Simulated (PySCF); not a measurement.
# C2H10Si2: a tour of settings, part 2 of 2

PySCF 2.14.0. Atoms count from 0.

## Step 6: J couplings: KT3/aug-cc-pVDZ

What the job is given:

```
{"job": {"kind": "j", "xc": "KT3", "basis": "aug-cc-pVDZ"}, "charge": 0, "multiplicity": 1}
Si    -2.296570    -0.158557     0.164869
C     -0.457820    -0.613617     0.332679
C      0.456604     0.612537     0.325733
Si     2.296949     0.158150     0.477003
H     -2.688706     0.701268     1.284585
H     -3.106809    -1.377883     0.172172
H     -2.500236     0.565403    -1.092519
H     -0.168299    -1.280973    -0.482101
H     -0.297542    -1.175516     1.255524
H      0.172404     1.276354     1.145325
H      0.290376     1.178520    -0.593605
H      2.514708    -0.561191     1.734393
H      3.105321     1.378588     0.458541
H      2.678942    -0.703557    -0.644714
```

With the program's defaults for keys left out, this is: KT3/aug-cc-pVDZ indirect spin-spin coupling, non-relativistic, gas phase.

Standard output:

```text
coarse grid: 11624 points
cycle   1  E = -667.0548566513  dE = -8.362e-02  |g| = 4.424e-01  |ddm| = 9.712e+00
cycle   2  E = -666.9495663393  dE =  1.053e-01  |g| = 7.436e-01  |ddm| = 2.686e+00
cycle   3  E = -667.1134340417  dE = -1.639e-01  |g| = 6.075e-02  |ddm| = 1.745e+00
cycle   4  E = -667.1148948436  dE = -1.461e-03  |g| = 8.762e-03  |ddm| = 2.937e-01
cycle   5  E = -667.1149273649  dE = -3.252e-05  |g| = 1.926e-03  |ddm| = 4.246e-02
cycle   6  E = -667.1149290336  dE = -1.669e-06  |g| = 3.446e-04  |ddm| = 9.618e-03
final grid: 99992 points
cycle   7  E = -667.1450514230  dE = -5.750e-05  |g| = 3.248e-03  |ddm| = 3.892e-01
cycle   8  E = -667.1450518898  dE = -4.667e-07  |g| = 2.709e-03  |ddm| = 2.585e-02
cycle   9  E = -667.1450543662  dE = -2.476e-06  |g| = 6.608e-04  |ddm| = 1.194e-02
cycle  10  E = -667.1450544912  dE = -1.249e-07  |g| = 1.564e-04  |ddm| = 1.851e-03
cycle  11  E = -667.1450544989  dE = -7.737e-09  |g| = 7.074e-06  |ddm| = 4.999e-04
cycle  12  E = -667.1450544989  dE = -1.933e-11  |g| = 2.208e-06  |ddm| = 3.322e-05
converged SCF energy = -667.1450544989

Indirect spin-spin couplings (Hz)
  i      j    bonds     total        FC       PSO       DSO        SD
  0 Si   1 C    1    -52.134   -52.083     1.176    -0.077    -1.149
  0 Si   2 C    2      2.993     2.721     0.194    -0.003     0.081
  0 Si   3 Si   3     14.522    14.342     0.112    -0.026     0.093
  0 Si   4 H    1   -171.795  -172.106     0.550    -0.170    -0.069
  0 Si   5 H    1   -165.119  -165.363     0.480    -0.156    -0.080
  0 Si   6 H    1   -171.874  -172.185     0.551    -0.170    -0.070
  0 Si   7 H    2      6.355     6.173     0.188     0.123    -0.129
  0 Si   8 H    2      6.289     6.110     0.186     0.124    -0.132
  0 Si   9 H    3     -3.588    -3.656     0.061    -0.023     0.029
  0 Si  10 H    3     -3.755    -3.820     0.062    -0.026     0.030
  0 Si  11 H    4      0.562     0.563    -0.082     0.113    -0.031
  0 Si  12 H    4     -2.720    -2.774    -0.090     0.154    -0.010
  0 Si  13 H    4      0.559     0.559    -0.081     0.111    -0.030
  1 C    2 C    1     64.471    64.392    -0.138     0.218         -
  1 C    3 Si   2      3.003     2.732     0.194    -0.003     0.081
  1 C    4 H    2     -0.017     0.183    -0.008    -0.192         -
  1 C    5 H    2      1.748     1.963    -0.019    -0.196         -
  1 C    6 H    2     -0.032     0.167    -0.009    -0.189         -
  1 C    7 H    1    145.769   143.826     1.034     0.909         -
  1 C    8 H    1    145.942   144.003     1.031     0.908         -
  1 C    9 H    2     -5.369    -5.529     0.220    -0.061         -
  1 C   10 H    2     -5.362    -5.522     0.220    -0.060         -
  1 C   11 H    3      0.956     0.925     0.018     0.013         -
  1 C   12 H    3      5.903     6.168     0.103    -0.368         -
  1 C   13 H    3      0.989     0.957     0.018     0.014         -
  2 C    3 Si   1    -52.115   -52.064     1.175    -0.077    -1.149
  2 C    4 H    3      0.951     0.920     0.018     0.012         -
  2 C    5 H    3      5.898     6.163     0.103    -0.368         -
  2 C    6 H    3      1.003     0.970     0.017     0.016         -
  2 C    7 H    2     -5.376    -5.536     0.220    -0.060         -
  2 C    8 H    2     -5.358    -5.518     0.221    -0.061         -
  2 C    9 H    1    145.865   143.924     1.033     0.908         -
  2 C   10 H    1    145.829   143.888     1.032     0.909         -
  2 C   11 H    2     -0.008     0.191    -0.009    -0.190         -
  2 C   12 H    2      1.735     1.949    -0.019    -0.195         -
  2 C   13 H    2     -0.028     0.173    -0.008    -0.192         -
  3 Si   4 H    4      0.562     0.562    -0.082     0.113    -0.031
  3 Si   5 H    4     -2.732    -2.786    -0.090     0.154    -0.010
  3 Si   6 H    4      0.560     0.561    -0.081     0.111    -0.031
  3 Si   7 H    3     -3.754    -3.819     0.062    -0.026     0.029
  3 Si   8 H    3     -3.584    -3.651     0.061    -0.023     0.029
  3 Si   9 H    2      6.315     6.134     0.187     0.123    -0.129
  3 Si  10 H    2      6.335     6.155     0.187     0.123    -0.130
  3 Si  11 H    1   -171.885  -172.196     0.551    -0.170    -0.070
  3 Si  12 H    1   -164.973  -165.217     0.481    -0.156    -0.080
  3 Si  13 H    1   -171.915  -172.225     0.549    -0.170    -0.070
  4 H    5 H    2     -1.955    -0.356     0.588    -2.187         -
  4 H    6 H    2     -1.830    -0.287     0.561    -2.104         -
  4 H    7 H    3      7.242     8.597     0.996    -2.350         -
  4 H    8 H    3      0.864     1.049     0.224    -0.409         -
  4 H    9 H    4      0.535    -0.070    -0.568     1.173         -
  4 H   10 H    4     -0.329    -0.168     0.238    -0.399         -
  4 H   12 H    5     -0.375    -0.124     0.281    -0.532         -
  5 H    6 H    2     -1.942    -0.335     0.589    -2.197         -
  5 H    7 H    3      0.443     0.596     0.180    -0.332         -
  5 H    8 H    3      0.386     0.545     0.187    -0.346         -
  5 H    9 H    4     -0.970    -0.041     0.514    -1.443         -
  5 H   10 H    4     -0.943    -0.010     0.510    -1.443         -
  5 H   11 H    5     -0.376    -0.124     0.282    -0.533         -
  5 H   12 H    5     -0.195     0.332     0.380    -0.906         -
  5 H   13 H    5     -0.375    -0.127     0.279    -0.528         -
  6 H    7 H    3      0.849     1.032     0.223    -0.406         -
  6 H    8 H    3      7.206     8.556     0.999    -2.349         -
  6 H    9 H    4     -0.326    -0.166     0.247    -0.406         -
  6 H   10 H    4      0.546    -0.078    -0.588     1.211         -
  6 H   12 H    5     -0.374    -0.127     0.279    -0.526         -
  7 H    8 H    2    -17.042   -17.219     1.958    -1.781         -
  7 H    9 H    3     13.278    13.941     1.980    -2.642         -
  7 H   10 H    3      2.694     2.424     0.528    -0.258         -
  7 H   11 H    4     -0.328    -0.168     0.239    -0.399         -
  7 H   12 H    4     -0.948    -0.016     0.511    -1.442         -
  7 H   13 H    4      0.540    -0.076    -0.580     1.195         -
  8 H    9 H    3      2.822     2.544     0.514    -0.235         -
  8 H   10 H    3     13.267    13.929     1.980    -2.642         -
  8 H   11 H    4      0.539    -0.070    -0.571     1.179         -
  8 H   12 H    4     -0.968    -0.039     0.514    -1.442         -
  8 H   13 H    4     -0.329    -0.165     0.247    -0.411         -
  9 H   10 H    2    -17.043   -17.221     1.957    -1.780         -
  9 H   11 H    3      0.878     1.057     0.220    -0.400         -
  9 H   12 H    3      0.410     0.566     0.184    -0.340         -
  9 H   13 H    3      7.212     8.567     0.996    -2.351         -
 10 H   11 H    3      7.238     8.590     0.997    -2.349         -
 10 H   12 H    3      0.442     0.592     0.180    -0.331         -
 10 H   13 H    3      0.827     1.016     0.226    -0.414         -
 11 H   12 H    2     -1.990    -0.384     0.589    -2.194         -
 11 H   13 H    2     -1.779    -0.231     0.562    -2.110         -
 12 H   13 H    2     -1.981    -0.382     0.588    -2.186         -
```

Wall time 29 s (1 thread of Arm Neoverse V1, shared host); peak memory 0.54 GiB.

The basis is not made for couplings: without tight functions at the nuclei these values are rough.

In short: J(Si0,H4) -169.6 Hz, J(C1,H7) 145.9 Hz, J(C1,C2) 64.5 Hz (means over like pairs).

## Step 7: Comparing the runs: spin-spin couplings

Couplings (Hz), each a mean over the pairs like the one named, with basis size and wall time:

| run | Si0–H4 | C1–H7 | Si0–C1 | C1–C2 | H7–H8 | H7–H9 | Si0–Si3 | functions | time |
| --- | --- | --- | --- | --- | --- | --- | --- | --- | --- |
| PBE0/6-31++G** | -168.8 | 139.9 | -54.3 | 40.9 | -17.1 | 13.0 | 11.2 | 140 | 34 s |
| KT3/aug-cc-pVDZ | -169.6 | 145.9 | -52.1 | 64.5 | -17.0 | 13.3 | 14.5 | 190 | 29 s |

## Step 8: Outcome

This closing draws on all 2 parts.

| quantity | value |
| --- | --- |
| 13C shifts against TMS (B3LYP/3-21G, means over atoms taken as alike) | 7.3 ppm |
| 1H shifts against TMS (B3LYP/3-21G, means over atoms taken as alike) | 3.83, 0.88 ppm |
| 29Si shifts against TMS (B3LYP/3-21G, means over atoms taken as alike) | -30.9 ppm |
| largest coupling of the table (PBE0/6-31++G**) | 1J(Si,H) Si0–H4, -168.8 Hz (mean over like pairs) |
| range of J(Si0,H4), mean over like pairs | -169.6 to -168.8 Hz |
| property runs in this session | 5, of which 2 failed and 0 gave unsound results |

What this shows: Single values in the summary come from the first sound run of each kind (B3LYP/3-21G; PBE0/6-31++G**), which need not be the best level. At B3LYP/3-21G: The largest span, 65 ppm, is at Si0, Si3, where the paramagnetic term is -359 ppm. In the run at PBE0/6-31++G**, the largest coupling of the table is Si0–H4 (mean over like pairs), -168.8 Hz, of which the Fermi-contact term gives -169.0 Hz. Couplings across rotatable bonds belong to this one conformer; where others are populated, the observed values are averages, and the simulated multiplets take (2 J gauche + J anti)/3 across rotating chain bonds. The coupling Si0–H4, as a mean over pairs of its kind, runs from -169.6 Hz (KT3/aug-cc-pVDZ) to -168.8 Hz (PBE0/6-31++G**). Couplings from bases without tight functions are rough.
